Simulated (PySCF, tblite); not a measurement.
# C₃H₁₁B₂NSi: geometry, infrared bands and NMR shifts

Aim: predict the infrared bands and NMR shifts of C₃H₁₁B₂NSi (`BNBC1C[SiH2]C1`).

Programs: tblite 0.8.0 and PySCF 2.14.0, with density-fitted response routines of our own. Each step states its level of theory. These are calculated values for one molecule in the gas phase, unless marked as measured. Atoms count from 0, in the outputs and in this text.

## 1. The starting structure

18 atoms, charge 0, multiplicity 1; geometry from: force field or distance geometry start.

Bonds of the start (Å): B0–N1 1.48, N1–B2 1.51, B2–C3 1.59, C3–C4 1.49, C4–Si5 1.87, Si5–C6 1.83, C6–C3 1.51, B0–H7 1.18, B0–H8 1.19, N1–H9 1.01, B2–H10 1.18, C3–H11 1.11, C4–H12 1.11, C4–H13 1.11, Si5–H14 1.47, Si5–H15 1.47, C6–H16 1.11, C6–H17 1.10.

## 2. Optimising the geometry with GFN2-xTB

The job: settings as JSON, then the geometry in Å.

```
{"job": {"kind": "relax", "xc": "GFN2-xTB", "basis": "xTB"}, "charge": 0, "multiplicity": 1}
B     -3.132100    -0.115300     0.039400
N     -1.870000    -0.174600    -0.727700
B     -0.820100    -1.122100    -0.192800
C      0.611300    -0.528900     0.151000
C      1.627700    -0.641700    -0.935900
Si     2.389600     0.998700    -0.459900
C      0.602400     0.964000    -0.052400
H     -3.389800    -0.778000     0.976600
H     -3.872200     0.798200    -0.160200
H     -1.910800    -0.049200    -1.727200
H     -1.127800    -2.112100     0.374300
H      0.951100    -0.793300     1.173000
H      1.213300    -0.587200    -1.963900
H      2.381400    -1.443800    -0.797300
H      2.791900     1.856600    -1.578900
H      3.300000     0.954600     0.694100
H     -0.022900     1.255000    -0.920800
H      0.268100     1.525400     0.832100
```

Launch:

```
> OMP_NUM_THREADS=1 python probes_run.py task.json out
```

The driver reads the jobs from task.json and runs them one after another.

The program printed:

```text
step      E/eV     max force
  0    -519.84049    3.803
  1    -520.32763    1.998
  2    -520.62239    1.436
  3    -520.95494    0.907
  4    -521.04729    0.655
  5    -521.10673    0.520
  6    -521.16021    0.515
  7    -521.21286    0.570
  8    -521.25021    0.415
  9    -521.27349    0.359
 10    -521.29117    0.353
 11    -521.30561    0.364
 12    -521.31754    0.286
 13    -521.32552    0.280
 14    -521.33088    0.212
 15    -521.33570    0.189
 16    -521.34175    0.203
 17    -521.34890    0.270
 18    -521.35772    0.311
 19    -521.36750    0.251
 20    -521.37736    0.265
 21    -521.38721    0.279
 22    -521.39873    0.282
 23    -521.41123    0.270
 24    -521.42200    0.214
 25    -521.43139    0.237
 26    -521.44135    0.300
 27    -521.45249    0.291
 28    -521.46454    0.289
 29    -521.47639    0.297
 30    -521.48619    0.235
 31    -521.49396    0.333
 32    -521.49931    0.422
 33    -521.50836    0.264
 34    -521.51810    0.251
 35    -521.53253    0.385
 36    -521.54448    0.426
 37    -521.55799    0.493
 38    -521.56962    0.257
 39    -521.57932    0.220
 40    -521.58141    0.792
 41    -521.59859    0.264
 42    -521.60647    0.223
 43    -521.61671    0.170
 44    -521.61968    0.154
 45    -521.62444    0.139
 46    -521.63079    0.166
 47    -521.63855    0.223
 48    -521.64598    0.273
 49    -521.65071    0.187
 50    -521.65528    0.186
 51    -521.65800    0.117
 52    -521.66155    0.092
 53    -521.66374    0.097
 54    -521.66669    0.115
 55    -521.66933    0.132
 56    -521.67205    0.109
 57    -521.67390    0.071
 58    -521.67534    0.077
 59    -521.67641    0.070
 60    -521.67744    0.069
 61    -521.67830    0.079
 62    -521.67888    0.057
 63    -521.67923    0.043
 64    -521.67949    0.047
 65    -521.67975    0.045
 66    -521.68002    0.033
 67    -521.68025    0.034
 68    -521.68043    0.027
 69    -521.68059    0.028
 70    -521.68079    0.033
 71    -521.68102    0.037
 72    -521.68126    0.032
 73    -521.68147    0.034
 74    -521.68169    0.045
 75    -521.68198    0.042
 76    -521.68242    0.052
 77    -521.68294    0.055
 78    -521.68339    0.060
 79    -521.68369    0.056
 80    -521.68397    0.051
 81    -521.68429    0.046
 82    -521.68476    0.045
 83    -521.68515    0.045
 84    -521.68544    0.046
 85    -521.68567    0.038
 86    -521.68593    0.038
 87    -521.68620    0.035
 88    -521.68644    0.041
 89    -521.68662    0.037
 90    -521.68680    0.035
 91    -521.68707    0.043
 92    -521.68742    0.042
 93    -521.68766    0.029
 94    -521.68780    0.022
 95    -521.68789    0.021
 96    -521.68797    0.020
 97    -521.68806    0.022
 98    -521.68818    0.034
 99    -521.68830    0.038
100    -521.68846    0.033
101    -521.68864    0.035
102    -521.68882    0.039
103    -521.68899    0.035
104    -521.68912    0.026
105    -521.68926    0.027
106    -521.68939    0.028
107    -521.68953    0.042
108    -521.68964    0.037
109    -521.68973    0.024
110    -521.68980    0.022
111    -521.68986    0.019
112    -521.68994    0.029
113    -521.69005    0.037
114    -521.69021    0.040
115    -521.69042    0.039
116    -521.69067    0.038
117    -521.69095    0.039
118    -521.69126    0.046
119    -521.69157    0.046
120    -521.69179    0.033
121    -521.69189    0.025
122    -521.69202    0.028
123    -521.69214    0.032
124    -521.69233    0.029
125    -521.69250    0.027
126    -521.69261    0.027
127    -521.69269    0.023
128    -521.69277    0.023
129    -521.69284    0.027
130    -521.69292    0.020
131    -521.69299    0.017
132    -521.69305    0.020
133    -521.69311    0.021
134    -521.69319    0.024
135    -521.69330    0.022
136    -521.69342    0.023
137    -521.69353    0.029
138    -521.69361    0.023
139    -521.69370    0.023
140    -521.69381    0.020
141    -521.69396    0.022
142    -521.69421    0.031
143    -521.69449    0.035
144    -521.69477    0.029
145    -521.69504    0.038
146    -521.69529    0.035
147    -521.69553    0.039
148    -521.69471    0.147
149    -521.69586    0.042
150    -521.69598    0.056
151    -521.69618    0.032
152    -521.69654    0.034
153    -521.69695    0.042
154    -521.69767    0.068
155    -521.69800    0.067
156    -521.69870    0.123
157    -521.69914    0.062
158    -521.69964    0.046
159    -521.70002    0.070
160    -521.70038    0.060
161    -521.70064    0.038
162    -521.70084    0.027
163    -521.70101    0.029
164    -521.70116    0.033
165    -521.70129    0.032
166    -521.70139    0.026
167    -521.70145    0.018
168    -521.70148    0.016
169    -521.70151    0.019
170    -521.70153    0.017
171    -521.70156    0.016
172    -521.70159    0.014
173    -521.70163    0.017
174    -521.70167    0.018
175    -521.70171    0.018
176    -521.70177    0.018
177    -521.70183    0.018
178    -521.70190    0.019
179    -521.70197    0.024
180    -521.70202    0.023
181    -521.70206    0.017
182    -521.70209    0.013
183    -521.70213    0.012
184    -521.70217    0.012
185    -521.70220    0.012
186    -521.70222    0.012
187    -521.70223    0.010
```

Relaxation path: (not every step is listed)

| step | energy from step 0 (eV) | largest force (eV/Å) |
| --- | --- | --- |
| 0 | 0.0000 | 3.8033 |
| 1 | -0.4871 | 1.9981 |
| 2 | -0.7819 | 1.4364 |
| 3 | -1.1144 | 0.9073 |
| 4 | -1.2068 | 0.6550 |
| 5 | -1.2662 | 0.5200 |
| 6 | -1.3197 | 0.5149 |
| 7 | -1.3724 | 0.5704 |
| 8 | -1.4097 | 0.4149 |
| 25 | -1.5909 | 0.2368 |
| 42 | -1.7660 | 0.2227 |
| 59 | -1.8359 | 0.0704 |
| 76 | -1.8419 | 0.0520 |
| 93 | -1.8472 | 0.0285 |
| 110 | -1.8493 | 0.0221 |
| 127 | -1.8522 | 0.0227 |
| 144 | -1.8543 | 0.0290 |
| 161 | -1.8601 | 0.0383 |
| 178 | -1.8614 | 0.0192 |
| 182 | -1.8616 | 0.0130 |
| 183 | -1.8616 | 0.0115 |
| 184 | -1.8617 | 0.0122 |
| 185 | -1.8617 | 0.0122 |
| 186 | -1.8617 | 0.0121 |
| 187 | -1.8617 | 0.0096 |

Distances of close pairs at the start and the end, largest changes first:

| bond | before (Å) | after (Å) | change (Å) |
| --- | --- | --- | --- |
| N1–B2 | 1.512 | 1.415 | -0.097 |
| Si5–C6 | 1.833 | 1.909 | +0.075 |
| B0–N1 | 1.478 | 1.405 | -0.073 |
| C3–C4 | 1.492 | 1.555 | +0.063 |
| C3–C6 | 1.507 | 1.555 | +0.049 |
| C4–Si5 | 1.870 | 1.906 | +0.036 |
| C4–H13 | 1.109 | 1.088 | -0.022 |
| C4–H12 | 1.110 | 1.089 | -0.021 |

The final coordinates are the input of the step that follows.

## 3. Infrared spectrum with GFN2-xTB

The job: settings as JSON, then the geometry in Å.

```
{"job": {"kind": "ir", "xc": "GFN2-xTB", "basis": "xTB"}, "charge": 0, "multiplicity": 1}
B     -3.383560    -0.389212    -0.265511
N     -2.037025    -0.068848    -0.026001
B     -0.892755    -0.889097    -0.164676
C      0.541430    -0.313956     0.169453
C      1.716972    -0.852480    -0.694795
Si     2.481891     0.889892    -0.802979
C      0.769676     1.212284    -0.023518
H     -3.654798    -1.463190    -0.640237
H     -4.209164     0.425035    -0.088863
H     -1.852676     0.875668     0.290894
H     -1.037279    -1.998449    -0.513628
H      0.760063    -0.557115     1.216117
H      1.366560    -1.241713    -1.649473
H      2.288744    -1.644711    -0.216765
H      2.741749     1.447799    -2.130996
H      3.618796     1.136298     0.087863
H      0.053361     1.647478    -0.720732
H      0.719256     1.790633     0.897429
```

The program printed:

```text
mode    cm-1     km/mol
  1      50.1      1.16
  2      63.5      3.40
  3     117.5      0.70
  4     136.5      2.34
  5     270.8      1.46
  6     317.4      1.14
  7     350.2      1.77
  8     421.3      0.77
  9     434.9     31.93
 10     456.3      1.54
 11     525.0     17.05
 12     615.5    155.32
 13     706.1     16.34
 14     721.7    145.20
 15     733.4    127.80
 16     765.6     20.57
 17     780.6    278.62
 18     823.9     24.77
 19     850.0     54.14
 20     862.3    175.41
 21     871.8     14.94
 22     895.3     12.94
 23    1000.8     12.87
 24    1017.3      2.02
 25    1051.2     31.63
 26    1063.7     28.36
 27    1085.4     27.53
 28    1122.7     36.07
 29    1186.4      0.37
 30    1187.9     11.61
 31    1227.3     13.24
 32    1247.9      6.10
 33    1260.4     27.74
 34    1276.6     14.82
 35    1409.4    705.92
 36    1480.5      0.32
 37    1484.1      0.46
 38    2241.2    477.70
 39    2254.3    270.10
 40    2609.9    192.15
 41    2626.4     93.22
 42    2658.4    194.36
 43    2905.9     34.67
 44    2974.7     46.54
 45    2991.5     55.98
 46    2995.9     52.26
 47    3009.1     31.24
 48    3392.8      3.08
```

Which atoms move in the most intense modes:

| cm⁻¹ | km/mol | atoms |
| --- | --- | --- |
| 616 | 155.3 | H14 43 %, H15 40 % |
| 781 | 278.6 | H14 29 %, H15 25 %, Si5 12 % |
| 862 | 175.4 | H8 37 %, H7 32 %, B0 26 % |
| 1409 | 705.9 | N1 47 %, B2 17 %, H9 16 %, B0 15 % |
| 2241 | 477.7 | H15 83 %, H14 13 % |
| 2254 | 270.1 | H14 84 %, H15 14 % |
| 2610 | 192.2 | H8 82 %, H7 11 % |
| 2658 | 194.4 | H7 80 % |

## 4. NMR shieldings: PBE0/pcSseg-1

The job, as its differences from that of step 3:

```diff
@@ -1,2 +1,2 @@
-{"job": {"kind": "ir", "xc": "GFN2-xTB", "basis": "xTB"}, "charge": 0, "multiplicity": 1}
+{"job": {"kind": "nmr", "xc": "PBE0", "basis": "pcSseg-1"}, "charge": 0, "multiplicity": 1}
 B     -3.383560    -0.389212    -0.265511
```

Method: GIAO PBE0/pcSseg-1 NMR shielding, non-relativistic, gas phase.

The program printed:

```text
coarse grid: 14936 points
cycle   1  E = -514.3703261362  dE =  5.837e-01  |g| = 4.842e-01  |ddm| = 3.652e+00
cycle   2  E = -514.3345559856  dE =  3.577e-02  |g| = 6.186e-01  |ddm| = 1.015e+00
cycle   3  E = -514.4324536873  dE = -9.790e-02  |g| = 5.843e-02  |ddm| = 6.389e-01
cycle   4  E = -514.4333203017  dE = -8.666e-04  |g| = 1.537e-02  |ddm| = 7.303e-02
cycle   5  E = -514.4333762277  dE = -5.593e-05  |g| = 5.496e-03  |ddm| = 1.712e-02
cycle   6  E = -514.4333828760  dE = -6.648e-06  |g| = 1.658e-03  |ddm| = 5.255e-03
final grid: 138056 points
cycle   7  E = -514.4700954057  dE = -4.184e-05  |g| = 8.823e-03  |ddm| = 3.016e-02
cycle   8  E = -514.4700796986  dE =  1.571e-05  |g| = 1.183e-02  |ddm| = 1.925e-02
cycle   9  E = -514.4701156046  dE = -3.591e-05  |g| = 6.404e-04  |ddm| = 1.113e-02
cycle  10  E = -514.4701157120  dE = -1.074e-07  |g| = 1.404e-04  |ddm| = 7.351e-04
cycle  11  E = -514.4701157162  dE = -4.236e-09  |g| = 5.925e-05  |ddm| = 1.531e-04
cycle  12  E = -514.4701157170  dE = -7.825e-10  |g| = 1.881e-05  |ddm| = 6.043e-05
converged SCF energy = -514.4701157170

GIAO shielding tensors (ppm)
atom      isotropic    diamagn.    paramagn.     s11        s22        s33       span
  0 B       49.970     192.870    -142.900      6.923     24.958    118.031    111.109
  1 N       77.519     323.899    -246.380    -82.046     70.745    243.859    325.905
  2 B       43.184     193.664    -150.481     -8.445     36.701    101.295    109.740
  3 C      157.948     253.951     -96.002    142.215    158.765    172.865     30.650
  4 C      173.038     251.913     -78.876    144.175    175.634    199.303     55.128
  5 Si     384.937     880.393    -495.455    349.278    378.495    427.039     77.760
  6 C      175.318     252.391     -77.073    152.981    172.955    200.019     47.038
  7 H       26.174      29.446      -3.272     23.665     26.760     28.098      4.433
  8 H       26.190      28.545      -2.356     24.167     26.656     27.745      3.578
  9 H       24.365      34.396     -10.031     21.057     23.267     28.769      7.712
 10 H       25.903      31.867      -5.964     22.920     25.782     29.008      6.088
 11 H       29.370      34.110      -4.739     25.874     28.839     33.397      7.523
 12 H       29.931      31.467      -1.536     26.605     28.054     35.134      8.528
 13 H       29.978      30.480      -0.503     26.412     26.657     36.864     10.452
 14 H       26.895      29.060      -2.165     24.145     24.313     32.226      8.081
 15 H       26.755      29.292      -2.537     24.432     24.565     31.268      6.836
 16 H       30.340      33.136      -2.796     26.513     29.681     34.827      8.314
 17 H       30.171      32.018      -1.847     26.410     27.349     36.754     10.344
```

Run time: 48 s. Hardware: 1 thread of Arm Neoverse V1, shared host; peak memory 0.82 GiB.

Shifts follow as δ = σ(reference) − σ, with reference shieldings (ppm) from runs at the same level and on the same kind of geometry: ¹H TMS 31.72, ¹³C TMS 186.9, ²⁹Si TMS 349.2, ¹⁵N NH3 267.7, ¹¹B BF3·OEt2 100.1. The references are single molecules in the gas phase, so shifts against H2O, NH3, PH3, H3PO4 or CFCl3 are not on the usual liquid scales and can be off by tens of ppm. Atoms listed in one row are averaged.

| atoms | environment | σ (ppm) | δ (ppm) | δ scaled to CDCl3 |
| --- | --- | --- | --- | --- |
| C3 | sp3 CH bonded to B | 157.9 | 29.0 | 26.4 |
| C4, C6 | sp3 CH2 bonded to Si | 174.2 | 12.7 | 10.5 |
| H9 | hydrogen on a nitrogen bonded to 2 B | 24.36 | 7.35 | – |
| H10 | hydrogen on a boron bonded to C, N | 25.90 | 5.81 | – |
| H7, H8 | hydrogen on a boron bonded to N | 26.18 | 5.54 | – |
| H15 | hydrogen on a silicon bonded to 2 C, in a 4-membered ring | 26.75 | 4.96 | – |
| H14 | hydrogen on a silicon bonded to 2 C, in a 4-membered ring | 26.89 | 4.82 | – |
| H11 | hydrogen on an sp3 CH bonded to B | 29.37 | 2.35 | 2.32 |
| H13, H17 | hydrogen on an sp3 CH2 bonded to Si | 30.07 | 1.64 | 1.65 |
| H12, H16 | hydrogen on an sp3 CH2 bonded to Si | 30.14 | 1.58 | 1.60 |
| B2 | boron bonded to C, N, H | 43.2 | 56.9 | – |
| B0 | boron bonded to N, 2 H | 50.0 | 50.1 | – |
| N1 | nitrogen bonded to 2 B, H | 77.5 | 190.2 | – |
| Si5 | silicon bonded to 2 C, 2 H, in a 4-membered ring | 384.9 | -35.8 | – |

The scaled column applies a straight-line fit of computed shieldings to shifts measured in CDCl3 (root-mean-square error 0.16 ppm for H, 1.9 ppm for C).

Charges from the same density, by scheme (e):

| atoms | Mulliken | IAO | Hirshfeld | ESP fit |
| --- | --- | --- | --- | --- |
| B0 | 0.16 | 0.05 | 0.14 | 0.24 |
| N1 | -0.50 | -0.41 | -0.20 | -0.26 |
| B2 | 0.43 | 0.19 | 0.18 | 0.07 |
| C3 | -0.49 | -0.25 | -0.09 | 0.26 |
| C4, C6 | -0.48 | -0.54 | -0.16 | -0.38 |
| Si5 | 0.65 | 0.75 | 0.35 | 0.47 |

Mayer bond orders: B0–N1 1.25, N1–B2 1.19, B2–C3 0.92, C3–C4 0.99, C4–Si5 0.94, Si5–C6 0.93, C6–C3 0.99.

Ring of atoms C3, C4, Si5, C6: NICS(0) 0.7, NICS(1) -0.3, NICS(1)zz 6.4 ppm (means of both faces).

## 5. Outcome

```
                                                               quantity                                               value
                              strongest single infrared mode (GFN2-xTB)                               1409 cm⁻¹, 706 km/mol
                                           zero-point energy (GFN2-xTB)                                       86.5 kcal/mol
¹³C shifts against TMS (PBE0/pcSseg-1, means over atoms taken as alike)                                      29.0, 12.7 ppm
 ¹H shifts against TMS (PBE0/pcSseg-1, means over atoms taken as alike)  7.35, 5.81, 5.54, 4.96, 4.82, 2.35, 1.64, 1.58 ppm
                            ¹¹B shifts against BF3·OEt2 (PBE0/pcSseg-1)                                      56.9, 50.1 ppm
                                 ¹⁵N shifts against NH3 (PBE0/pcSseg-1)                                           190.2 ppm
                                ²⁹Si shifts against TMS (PBE0/pcSseg-1)                                           -35.8 ppm
```

In words: Over 187 steps the energy fell by 1.862 eV; of the close pairs, N1–B2 changed most, 1.512 to 1.415 Å. All 48 modes are real, so the xTB geometry is a minimum. The strongest single mode, at 1409 cm⁻¹, has its largest shares on N1, B2, H9 and B0 (the list is cut at 4 atoms). Unscaled tight-binding wavenumbers are off by several per cent, some by more. Its intensities can rank the bands wrongly. At PBE0/pcSseg-1: The widest tensor belongs to N1: span 326 ppm, with a paramagnetic part of -246 ppm.
